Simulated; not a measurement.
# Cl₂GaHO + H₂: a complex and its separated parts

Aim: how far the complex at one end of a reaction step lies below its separated, relaxed parts, level by level.

Method: PBE0-D4/def2-TZVP structures, single points in def2-TZVPP, no counterpoise correction; program: unnamed code, Gaussian basis.

Levels: SPW92, PBE-D4, BLYP-D4, r2SCAN-D4, B97M-V, PBE0-D4, B3LYP-D4, r2SCAN0-D4, BHLYP-D4, CAM-B3LYP-D4, wB97X-V, wB97M-V, B2PLYP, PBE-QIDH, RPA on PBE, Hartree-Fock, MP2, CCSD, CCSD(T).

Correlated methods freeze the cores. Filled d shells of the heavier atoms are correlated. B3LYP uses VWN-RPA correlation. B2PLYP carries no dispersion term here.

95 further runs of the same task are left out: 1 that didn't finish, 94 set aside as unsound or not needed.

## (1) The starting structure

The complex: 7 atoms, charge 0, spin multiplicity 1.

Atoms are counted from 1 here; the program's logs count them from 0.

Bond lengths: Ga1–Cl3 2.112 Å, Ga1–Cl4 2.127 Å, Ga1–O6 1.767 Å, H2–H5 0.751 Å, O6–H7 0.961 Å. Angles: Cl3–Ga1–Cl4 120.3°, Cl3–Ga1–O6 118.8°, Cl4–Ga1–O6 120.7°, Ga1–O6–H7 112.8°.

As a file:

```
Ga   -0.3102   -0.7183    0.0262
H     1.4753    1.0441   -0.8384
Cl   -0.6800   -1.4439   -1.9227
Cl    1.2773   -1.5257    1.1888
H     0.8605    1.4724   -0.7944
O    -1.4199    0.4713    0.7163
H    -1.2030    0.6999    1.6241
```

Its parts: Cl₂GaHO holds atoms 1, 3, 4, 6, 7; H₂ holds atoms 2, 5. Each part counts its atoms afresh in its own runs.

## (2) Relaxing Cl₂GaHO alone

The input, relax-a/in.yaml:

```yaml
crystal:
  periodic: [false, false, false]
  atoms:
    - {symbol: Ga, position_ang: [-0.310239, -0.718318, 0.026216]}
    - {symbol: Cl, position_ang: [-0.679966, -1.443934, -1.922745]}
    - {symbol: Cl, position_ang: [1.277331, -1.525652, 1.188808]}
    - {symbol: O, position_ang: [-1.419925, 0.471304, 0.716329]}
    - {symbol: H, position_ang: [-1.202991, 0.699943, 1.624081]}
basis:
  gaussian: {orbitals: def2-TZVP}
hamiltonian: {xc: pbe0, dispersion: d4}
relax: {f_tol: 0.005, max_steps: 200}
```

Command:

```sh
> dft run in.yaml --threads 4 --pin off --events-out ev --progress --plain --max-ram 9574MiB
```

Further steps of the session: Relaxing H₂ alone; SPW92/def2-TZVPP; PBE-D4/def2-TZVPP; BLYP-D4/def2-TZVPP; r2SCAN-D4/def2-TZVPP; B97M-V/def2-TZVPP; PBE0-D4/def2-TZVPP; B3LYP-D4/def2-TZVPP; r2SCAN0-D4/def2-TZVPP; BHLYP-D4/def2-TZVPP; CAM-B3LYP-D4/def2-TZVPP; wB97X-V/def2-TZVPP; wB97M-V/def2-TZVPP; B2PLYP/def2-TZVPP; PBE-QIDH/def2-TZVPP; RPA on PBE/def2-TZVPP; CCSD(T)/def2-TZVPP; Vibrations of Cl₂GaHO; Vibrations of H₂.

Q: Predict the outcome of this session. Wanted: complex less parts, CCSD(T)/def2-TZVPP; with zero-point energy; largest T1 diagnostic.

**Answer**, as computed:

| quantity | value |
| --- | --- |
| complex less parts, CCSD(T)/def2-TZVPP | -5.7 kJ/mol |
| with zero-point energy | +0.1 kJ/mol |
| largest T1 diagnostic | 0.012 |

What this shows: At CCSD(T) the complex lies 5.7 kJ/mol below its parts. The functionals run from PBE-QIDH, off by -0.1 kJ/mol, to SPW92, off by -9.1 kJ/mol, against CCSD(T). By rung, the mean size of the error is: LDA 9.1, GGA 1.7, meta-GGA 0.7, hybrid 1.4, range-separated hybrid 1.1, double hybrid 1.8 kJ/mol. PBE-D4 gives a relative energy 1.1 kJ/mol too low, an error of 20 % of the reference. No counterpoise was applied, and triple zeta lacks some correlation, so the CCSD(T) reference has a basis error of its own, and close matches with it are partly luck.

Timing: 159 of the runs behind this (inputs of 2 to 7 atoms) took 0.05 to 73 s of wall time each (median 1.5 s), on 4 threads of Arm Neoverse V2. For example: PBE0-D4/def2-TZVP relaxation (3 runs, 2 to 5 atoms), 0.1 to 10 s each; B3LYP-D4/def2-TZVPP (7 runs, 2 to 7 atoms), 0.1 to 2 s each; CAM-B3LYP-D4/def2-TZVPP (7 runs, 2 to 7 atoms), 0.1 to 2.3 s each; r2SCAN0-D4/def2-TZVPP (7 runs, 2 to 7 atoms), 0.25 to 3.6 s each; B97M-V/def2-TZVPP (7 runs, 2 to 7 atoms), 0.15 to 6.5 s each; PBE0-D4/def2-TZVP vibrational analysis (7 runs, 2 to 7 atoms), 0.15 to 73 s each. The times give a sense of scale, and aren't a controlled comparison. The hosts were shared with other jobs. The program was a development build.
